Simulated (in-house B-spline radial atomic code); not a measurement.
# Lv⁷⁴⁺: ionisation energy by several methods

Aim: the ionisation energy of Lv⁷⁴⁺ by several methods, each as the difference of two self-consistent energies (Lv⁷⁴⁺ and the next ion, [Kr] 4d5).

Method: scalar-relativistic (X2C), several functionals, spin-polarised; spherical all-electron atom at the radial basis limit. Code: in-house B-spline radial atomic code version 1.

## 1. Starting point

| Quantity | Value |
| --- | --- |
| element | livermorium (Z = 116) |
| charge | +74 |
| electrons | 42 |
| configuration | [Kr] 4d6 |
| nucleus | Fermi, rms radius 6.123 fm |

Outer shells as boxes (Hund's rule):

[Kr] 4d6
```
[Kr] core
4d [↑↓][↑ ][↑ ][↑ ][↑ ]
```

Where spins are not typed, each open shell is filled with up spins first.

The configuration is taken from the isoelectronic series, and need not be the lowest at this charge.

## 2. PBEsol, a GGA

Settings, as recorded:

```ini
Z = 116
electrons = 42.0
configuration = [Kr] 4d6
hamiltonian = x2c
method = pbesol
spin_polarised = True
nucleus = fermi
rms_radius = 6.122588435307758
mass_number = 293
atomic_mass = 293.204583
speed_of_light = 137.035999084
```

Main fields of the result record, rounded:

```text
status: converged
scf [iteration, energy, orbital gradient]:
  - [1, -46599.2532173, 18.1]
  - [2, -46804.843535, 2.27]
  - [3, -46808.8509659, 0.969]
  - [4, -46809.5725255, 0.413]
  - [5, -46809.7253834, 0.0605]
  - [6, -46809.7292869, 0.000362]
  - [7, -46809.729287, 3.48e-06]
  - [8, -46809.729287, 8.9e-08]
energy [hartree]: {"total": -46809.729287, "kinetic": 71981.2249485, "nuclear": -125885.954004, "coulomb": 7653.76785114, "xc": -558.768082879}
orbitals [hartree, bohr; first row names the columns]:
  - ["name", "occ", "eps", "<r>", "<r^2>", "<1/r>", "r_max"]
  - ["1s up", 1.0, -7909.9387, 0.0080645, 0.00010086, 262.68, 0.0035951]
  - ["1s down", 1.0, -7909.9329, 0.0080645, 0.00010086, 262.68, 0.0035951]
  - ["2s up", 1.0, -1777.9444, 0.037093, 0.0017108, 66.734, 0.031579]
  - ["2s down", 1.0, -1777.661, 0.037089, 0.0017106, 66.744, 0.031576]
  - ["2p up", 3.0, -1370.7127, 0.038285, 0.0018279, 34.795, 0.028946]
  - ["2p down", 3.0, -1370.4377, 0.03828, 0.0018275, 34.8, 0.028942]
  - ["3s up", 1.0, -604.61222, 0.09907, 0.011416, 22.158, 0.092851]
  - ["3s down", 1.0, -604.4315, 0.099065, 0.011414, 22.154, 0.092865]
  - ["3p up", 3.0, -495.11482, 0.10819, 0.013717, 13.875, 0.101]
  - ["3p down", 3.0, -494.92845, 0.10816, 0.013707, 13.876, 0.10101]
  - ["3d up", 5.0, -426.05259, 0.1016, 0.012015, 11.752, 0.084588]
  - ["3d down", 5.0, -425.77902, 0.10159, 0.012011, 11.752, 0.08463]
  - ["4s up", 1.0, -280.62695, 0.20244, 0.046492, 9.7207, 0.20022]
  - ["4s down", 1.0, -279.94457, 0.2024, 0.046479, 9.7264, 0.20013]
  - ["4p up", 3.0, -241.37015, 0.22204, 0.056191, 6.845, 0.22088]
  - ["4p down", 3.0, -240.68696, 0.2221, 0.056227, 6.8423, 0.22083]
  - ["4d up", 5.0, -214.26542, 0.22446, 0.057848, 5.9869, 0.22092]
  - ["4d down", 1.0, -213.5769, 0.22455, 0.057909, 5.9851, 0.22088]
sum_r [bohr^k]: {"-1": 1209.134, "1": 5.267208, "2": 1.017194}
ionisation_energy [hartree]: 215.410149
```

Run time: 0.26 s. Hardware: 1 thread, shared host.

The run also solves the next ion with the same method; the record keeps the difference, ionisation_energy.

## 3. r2SCAN, a meta-GGA

Settings: those of step 2 with these lines changed.

```diff
@@ -4,3 +4,3 @@
 hamiltonian = x2c
-method = pbesol
+method = r2scan
 spin_polarised = True
```

Result record:

```text
status: converged
iterations: 7
energy [hartree]: {"total": -46819.4658023, "kinetic": 71995.6488212, "nuclear": -125900.668819, "coulomb": 7654.16793929, "xc": -568.613743636}
orbitals [hartree, bohr; first row names the columns]:
  - ["name", "occ", "eps", "<r>"]
  - ["1s up", 1.0, -7919.1966, 0.0080621]
  - ["1s down", 1.0, -7919.1943, 0.008062]
  - ["2s up", 1.0, -1781.5598, 0.037076]
  - ["2s down", 1.0, -1781.146, 0.03707]
  - ["2p up", 3.0, -1372.9852, 0.038284]
  - ["2p down", 3.0, -1372.5899, 0.038277]
  - ["3s up", 1.0, -606.25039, 0.098979]
  - ["3s down", 1.0, -606.11473, 0.098994]
  - ["3p up", 3.0, -496.13244, 0.1081]
  - ["3p down", 3.0, -496.00388, 0.10808]
  - ["3d up", 5.0, -426.68615, 0.10157]
  - ["3d down", 5.0, -426.36626, 0.10159]
  - ["4s up", 1.0, -281.30529, 0.20265]
  - ["4s down", 1.0, -280.3472, 0.20262]
  - ["4p up", 3.0, -241.89851, 0.22203]
  - ["4p down", 3.0, -240.93974, 0.22216]
  - ["4d up", 5.0, -214.46266, 0.22453]
  - ["4d down", 1.0, -213.48888, 0.22466]
sum_r [bohr^k]: {"-1": 1209.26, "1": 5.267432, "2": 1.017297}
ionisation_energy [hartree]: 215.282459
```

Wall time 0.29 s (1 thread, shared host).

Meta-GGA runs start from a PBE run whose iterations are not counted.

## 4. OLYP, a GGA

Settings: those of step 3 with these lines changed.

```diff
@@ -4,3 +4,3 @@
 hamiltonian = x2c
-method = r2scan
+method = optx,lyp
 spin_polarised = True
```

Result record:

```text
status: converged
iterations: 8
energy [hartree]: {"total": -46831.4540632, "kinetic": 72036.9142798, "nuclear": -125944.599902, "coulomb": 7656.98135305, "xc": -580.749793859}
orbitals [hartree, bohr; first row names the columns]:
  - ["name", "occ", "eps", "<r>"]
  - ["1s up", 1.0, -7911.8246, 0.0080621]
  - ["1s down", 1.0, -7911.8193, 0.008062]
  - ["2s up", 1.0, -1779.1573, 0.037081]
  - ["2s down", 1.0, -1778.8563, 0.037077]
  - ["2p up", 3.0, -1371.4938, 0.038281]
  - ["2p down", 3.0, -1371.2011, 0.038276]
  - ["3s up", 1.0, -605.17763, 0.099027]
  - ["3s down", 1.0, -604.9903, 0.09902]
  - ["3p up", 3.0, -495.53386, 0.10815]
  - ["3p down", 3.0, -495.33692, 0.10811]
  - ["3d up", 5.0, -426.50612, 0.10155]
  - ["3d down", 5.0, -426.2113, 0.10154]
  - ["4s up", 1.0, -280.94443, 0.20235]
  - ["4s down", 1.0, -280.21447, 0.20231]
  - ["4p up", 3.0, -241.63402, 0.22191]
  - ["4p down", 3.0, -240.90594, 0.22196]
  - ["4d up", 5.0, -214.52484, 0.22428]
  - ["4d down", 1.0, -213.78512, 0.22438]
sum_r [bohr^k]: {"-1": 1209.79, "1": 5.264313, "2": 1.015922}
ionisation_energy [hartree]: 215.610701
```

Wall time 0.18 s (1 thread, shared host).

## 5. SCAN, a meta-GGA

Settings: those of step 4 with these lines changed.

```diff
@@ -4,3 +4,3 @@
 hamiltonian = x2c
-method = optx,lyp
+method = scan,scan
 spin_polarised = True
```

Result record:

```text
status: converged
iterations: 7
energy [hartree]: {"total": -46820.806634, "kinetic": 71997.01227, "nuclear": -125902.256463, "coulomb": 7654.40598691, "xc": -569.968428015}
orbitals [hartree, bohr; first row names the columns]:
  - ["name", "occ", "eps", "<r>"]
  - ["1s up", 1.0, -7919.2713, 0.008062]
  - ["1s down", 1.0, -7919.2614, 0.008062]
  - ["2s up", 1.0, -1781.5556, 0.03707]
  - ["2s down", 1.0, -1781.2849, 0.037068]
  - ["2p up", 3.0, -1372.9504, 0.038279]
  - ["2p down", 3.0, -1372.6651, 0.038275]
  - ["3s up", 1.0, -606.36413, 0.098982]
  - ["3s down", 1.0, -606.19324, 0.098992]
  - ["3p up", 3.0, -496.21699, 0.1081]
  - ["3p down", 3.0, -496.04386, 0.10808]
  - ["3d up", 5.0, -426.6766, 0.10159]
  - ["3d down", 5.0, -426.36976, 0.10159]
  - ["4s up", 1.0, -281.34687, 0.20265]
  - ["4s down", 1.0, -280.39387, 0.20263]
  - ["4p up", 3.0, -241.92124, 0.22201]
  - ["4p down", 3.0, -240.97351, 0.22213]
  - ["4d up", 5.0, -214.44982, 0.22451]
  - ["4d down", 1.0, -213.50164, 0.22462]
sum_r [bohr^k]: {"-1": 1209.271, "1": 5.267202, "2": 1.017195}
ionisation_energy [hartree]: 215.292733
```

Run time: 0.28 s. Hardware: 1 thread, shared host.

## 6. All methods side by side

| method | rung | total energy (hartree) | ΔSCF (eV) | −ε highest (eV) |
| --- | --- | --- | --- | --- |
| PBEsol | GGA | -46809.7293 | 5861.61 | 5811.72 (4d down) |
| OLYP | GGA | -46831.4541 | 5867.07 | 5817.39 (4d down) |
| r2SCAN | meta-GGA | -46819.4658 | 5858.13 | 5809.33 (4d down) |
| SCAN | meta-GGA | -46820.8066 | 5858.41 | 5809.68 (4d down) |

What this shows: For the ionisation energy the methods span 8.93 eV, from r2SCAN (5858.13 eV) to OLYP (5867.07 eV), which is 0.15 % of the mean. No tabulated value is at hand. Relativistic terms that a run leaves out are large in so heavy an atom.

Members of this set that are not shown: 3 used exact exchange with fractional occupations of an open shell, which is unsound here.

What each method cost (CPU seconds, one thread, shared host; runs marked * also made radial tables):

| method | CPU time |
| --- | --- |
| OLYP | 0.18 s |
| PBEsol | 0.26 s |
| SCAN | 0.28 s |
| r2SCAN | 0.29 s |
